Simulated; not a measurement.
# Rb3Te2: one candidate structure, part 2 of 2

Where does Rb3Te2 go from the start given, anti-A-type sesquioxide type (P-3m1, No. 164)?

DFT PBE, scalar-relativistic, plane waves, PAW. The steps go on from the part before.

**4. Full relaxation**

Input file input.yaml:

```yaml
crystal:
  lattice:
    - [6.1978461082, 0.0, 0.0]
    - [-3.0989230541, 5.3674921785, 0.0]
    - [0.0, 0.0, 7.5681674728]
  atoms:
    - { symbol: Rb, position: [0.0, 0.0, 0.0] }
    - { symbol: Rb, position: [0.3333333333, 0.6666666667, 0.6949264278] }
    - { symbol: Rb, position: [0.6666666667, 0.3333333333, 0.3050735722] }
    - { symbol: Te, position: [0.3333333333, 0.6666666667, 0.2021981481] }
    - { symbol: Te, position: [0.6666666667, 0.3333333333, 0.7978018519] }
basis:
  ecutwfc: 420
kpoints:
  mp_grid: { grid: [6, 6, 6] }
hamiltonian:
  xc: pbe
scf:
  occupations: { method: gaussian, width: 0.1 }
output:
  forces: true
  stress: true
  eigenvalues: true
  write_density: true
  write_potential: true
  elf: true
  volumetric_format: npy
relax:
  adjacent_minimum: "off"
  f_tol: 0.01
  max_steps: 80
  cell: { stress_tol: 0.05 }
```

Command:

```bash
$ dft run input.yaml --threads 1 --pin off --max-ram 2560MiB --backend cpu --events-out ev --progress --plain --runs-dir out
```

The program printed, cut to the lines that bear on the results:

```text
Warning: RAYON_NUM_THREADS=1 ignored (pool sized by the plan → 1); use --threads N
[...]
Pseudopotentials: kind: paw
Pseudopotential: Rb, paw, valence charge 9, recommended cutoff 420 eV (normal), Rb.paw
Pseudopotential: Te, paw, valence charge 16, recommended cutoff 420 eV (normal), Te.paw
Functional definition: PBE
[...]
Crystal: 5 atoms, lattice volume = 251.769 Å³
Basis set: ecut = 420 eV, 4915 PW (Γ), exchange–correlation on 90×90×108 points (8 copies of the dense FFT grid, shifted against one another)
Bands: 36, of which v1, the nominal top of the filled ones, is band 30 counted from 1 (29 counted from 0)
Symmetry: 12 space group operations
Space group: P-3m1 (ITA 164), of the structure as read, at distance tolerance 6.3e-5 Å
k-points: 34 of 216
[...]
SCF iter   1: F=—  HF=-23765.947810 eV  |F-HF|=—  |Δ(HF+E_count)|=         —  Δρ=1.94e-3  dr2=1.46e-2  ethr=1.77e-3  ⟨swp⟩=10.2  Hψ=5790  notcnv=0
[...]
        0.036656       0.000000       0.000000
        0.000000       0.036656       0.000000
        0.000000       0.000000       0.043823
  P = ⅓ Tr σ = 0.0390 GPa (0.390 kbar)
--- Band table (eV; the first three rows and the last of 34) ---
[...]
--- Relaxed structure (2 steps of the walk, 2 accepted, 1 SCFs on fresh bases) ---
  F+E_penalty+E_count = -23765.94692003 eV   max|allowed force component| = 4.421e-3 eV/Å   (the final SCF, on the basis selected at the relaxed cell)
  cell:  # Å, volume = 252.3913 Å³
    - [6.202684127049367, 0.0, 0.0]
    - [-3.1013420635246836, 5.371682025675256, -1.4733980851933028e-33]
    - [0.0, -2.385268892492052e-33, 7.575030746515365]
  atoms:
    - { symbol: Rb, position: [0.0, 0.0, 1.719098595080716e-20] }
    - { symbol: Rb, position: [0.3333333333333333, 0.6666666666666666, 0.6954465792775677] }
    - { symbol: Rb, position: [0.6666666666666666, 0.3333333333333333, 0.30455342072243213] }
    - { symbol: Te, position: [0.3333333333333333, 0.6666666666666666, 0.20233289353482167] }
    - { symbol: Te, position: [0.6666666666666666, 0.3333333333333333, 0.7976671064651784] }
```

Wall time 54 s (1 thread of Arm Neoverse V2, shared host); peak memory 0.58 GiB.

Relaxation path:

```csv
step,energy from step 1 (eV/cell),largest force component (eV/Å),pressure (GPa),volume (Å³)
1,0.0000,0.0085,0.06,251.77
2,-0.0002,0.0044,0.04,252.39
3,-0.0002,0.0044,0.04,252.39
```

Step 1 is the start. Step 3 repeats the geometry before it on a plane-wave basis chosen anew for that cell, so its energy need not be comparable with the rows above.

|  | before | after | change |
| --- | --- | --- | --- |
| a (Å) | 6.198 | 6.203 | +0.1 % |
| b (Å) | 6.198 | 6.203 | +0.1 % |
| c (Å) | 7.568 | 7.575 | +0.1 % |
| volume (Å³/atom) | 50.35 | 50.48 | +0.2 % |
| shortest distance (Å) | 3.662 | 3.664 | 0.0 % |
| space group (0.01 Å) | P-3m1 | P-3m1 | same |

The run keeps the 12 symmetry operations of the start, so it could not have lowered the symmetry.

Density in a lattice plane of the grid's cell (edges 6.20 and 7.58 Å, at 0.333 of the third edge), which holds Rb and Te.

Values in e/Å³, 12 rows by 10 columns:
```
 0.03  0.02  0.02  0.02  0.06  0.22  0.61  0.76  0.33  0.10
 0.04  0.02  0.01  0.03  0.11  0.50  6.29 10.40  1.01  0.18
 0.04  0.02  0.02  0.03  0.10  0.47  5.01  8.38  0.88  0.17
 0.03  0.02  0.02  0.02  0.06  0.19  0.49  0.58  0.28  0.09
 0.01  0.01  0.01  0.01  0.02  0.06  0.11  0.12  0.07  0.03
 0.01  0.01  0.01  0.01  0.01  0.03  0.07  0.08  0.04  0.01
 0.01  0.02  0.02  0.01  0.02  0.13  0.76  0.97  0.28  0.03
 0.03  0.04  0.04  0.03  0.04  0.47  2.06  1.81  1.05  0.08
 0.04  0.06  0.07  0.05  0.04  0.37  1.91  2.02  0.82  0.07
 0.04  0.07  0.08  0.05  0.03  0.08  0.37  0.47  0.14  0.03
 0.03  0.05  0.05  0.04  0.02  0.03  0.05  0.05  0.03  0.02
 0.02  0.03  0.03  0.03  0.03  0.06  0.12  0.14  0.08  0.04
```
Columns run along the first of these edges and rows up along the second, over one cell in 10 and 12 even steps from the bottom left corner. Atoms in the plane (fractional): Rb at (0.67, 0.30), Te at (0.67, 0.80).

ELF in the same plane.

Ten even steps from '0' (0.01) to '9' (0.87):
```
00000000368877778752
10000002688654557874
20000014787520135786
30000014886401015787
20000003787520035786
10000002688654457885
00000001578876678873
00000000356777777642
00000000011211112110
00000000000000000000
00111000001478763100
01344310026999998500
03566520038985699710
15777630039960289720
26777751028996799610
35677652014899997300
24455442000367652000
11222211000000000000
00000000001111111100
00000000135677776420
```
Columns run along the first of these edges and rows up along the second, over one cell in 20 and 20 even steps from the bottom left corner. Atoms in the plane (fractional): Rb at (0.67, 0.30), Te at (0.67, 0.80).

Both are smooth fields of the valence electrons: close to the nuclei they are not physical.

Maxima of ELF outside the ion cores: 0.78 beside Te, off the lines to its neighbours, 1.4 Å from Te.

**5. Variant: xc_grid 4, dr2_threshold 1.0e-11**

input.yaml: that of step 4 with these lines changed.

```diff
@@ -13,2 +13,3 @@
   ecutwfc: 420
+  xc_grid: 4
 kpoints:
@@ -19,10 +20,7 @@
   occupations: { method: gaussian, width: 0.1 }
+  convergence: { dr2_threshold: 1.0e-11 }
 output:
   forces: true
+  eigenvalues: true
   stress: true
-  eigenvalues: true
-  write_density: true
-  write_potential: true
-  elf: true
-  volumetric_format: npy
 relax:
```

Command:

```bash
$ dft run input.yaml --threads 1 --pin off --max-ram 2560MiB --backend cpu --events-out ev --progress --plain --runs-dir out
```

The program printed, cut to the lines that bear on the results:

```text
Warning: RAYON_NUM_THREADS=1 ignored (pool sized by the plan → 1); use --threads N
[...]
Pseudopotentials: kind: paw
Pseudopotential: Rb, paw, valence charge 9, recommended cutoff 420 eV (normal), Rb.paw
Pseudopotential: Te, paw, valence charge 16, recommended cutoff 420 eV (normal), Te.paw
Functional definition: PBE
[...]
Crystal: 5 atoms, lattice volume = 251.769 Å³
Basis set: ecut = 420 eV, 4915 PW (Γ), exchange–correlation on 180×180×216 points (64 copies of the dense FFT grid, shifted against one another)
Bands: 36, of which v1, the nominal top of the filled ones, is band 30 counted from 1 (29 counted from 0)
Symmetry: 12 space group operations
Space group: P-3m1 (ITA 164), of the structure as read, at distance tolerance 6.3e-5 Å
k-points: 34 of 216
[...]
SCF iter   1: F=—  HF=-23765.947804 eV  |F-HF|=—  |Δ(HF+E_count)|=         —  Δρ=1.94e-3  dr2=1.46e-2  ethr=1.77e-3  ⟨swp⟩=10.2  Hψ=5790  notcnv=0
[...]
        0.000000      -0.000000       0.043826
  P = ⅓ Tr σ = 0.0390 GPa (0.390 kbar)
--- Band table (eV; the first three rows and the last of 34) ---
[...]
--- Relaxed structure (2 steps of the walk, 2 accepted, 1 SCFs on fresh bases) ---
  F+E_penalty+E_count = -23765.94692100 eV   max|allowed force component| = 4.421e-3 eV/Å   (the final SCF, on the basis selected at the relaxed cell)
  cell:  # Å, volume = 252.3915 Å³
    - [6.202686838336576, 0.0, 0.0]
    - [-3.101343419168288, 5.371684373718857, -2.4556634753221715e-33]
    - [1.5388831564464853e-34, -3.0777663128929702e-33, 7.5750307776479024]
  atoms:
    - { symbol: Rb, position: [2.511829665544185e-35, -2.3182538441796384e-69, -2.2921314601076214e-20] }
    - { symbol: Rb, position: [0.33333333333333326, 0.6666666666666665, 0.6954478112369707] }
    - { symbol: Rb, position: [0.6666666666666666, 0.33333333333333326, 0.30455218876302903] }
    - { symbol: Te, position: [0.33333333333333326, 0.6666666666666665, 0.2023358959476517] }
    - { symbol: Te, position: [0.6666666666666666, 0.33333333333333326, 0.7976641040523482] }
```

It took 64 s on 1 thread of Arm Neoverse V2, shared host; peak memory 0.84 GiB.

```csv
run,ending,energy change,pressure (GPa),gap (eV),force (eV/Å),cycles,time
step 4,converged,0,0.0,0.00,0.00,-,54 s
variant,converged,0.0 meV/atom,0.0,0.00,0.00,-,64 s
```

Changing the numerical grids and convergence setting hardly moves the energy: 0.0 meV/atom.

**6. Results**

What follows sums up all 2 parts. Changes of volume or cell count from the first structure of part 1.

Formation energies count from the elements, computed with the same settings in runs not shown here.

```
                          quantity                                                                       value
                              cell  a = 6.203 Å, b = 6.203 Å, c = 7.575 Å, α = 90.00°, β = 90.00°, γ = 120.00°
                       space group                                                             P-3m1 (No. 164)
                            volume                                                               50.48 Å³/atom
                   gap on the mesh                                                                none (metal)
formation energy from the elements                                                              -0.790 eV/atom
```

In words: The space group stayed P-3m1, and from the first guess the volume went from 36.94 to 50.48 Å³/atom. With -0.79 eV/atom it lies under the elements, which doesn't yet make it stable against other compounds of them. Spin-orbit coupling is left out for Te.
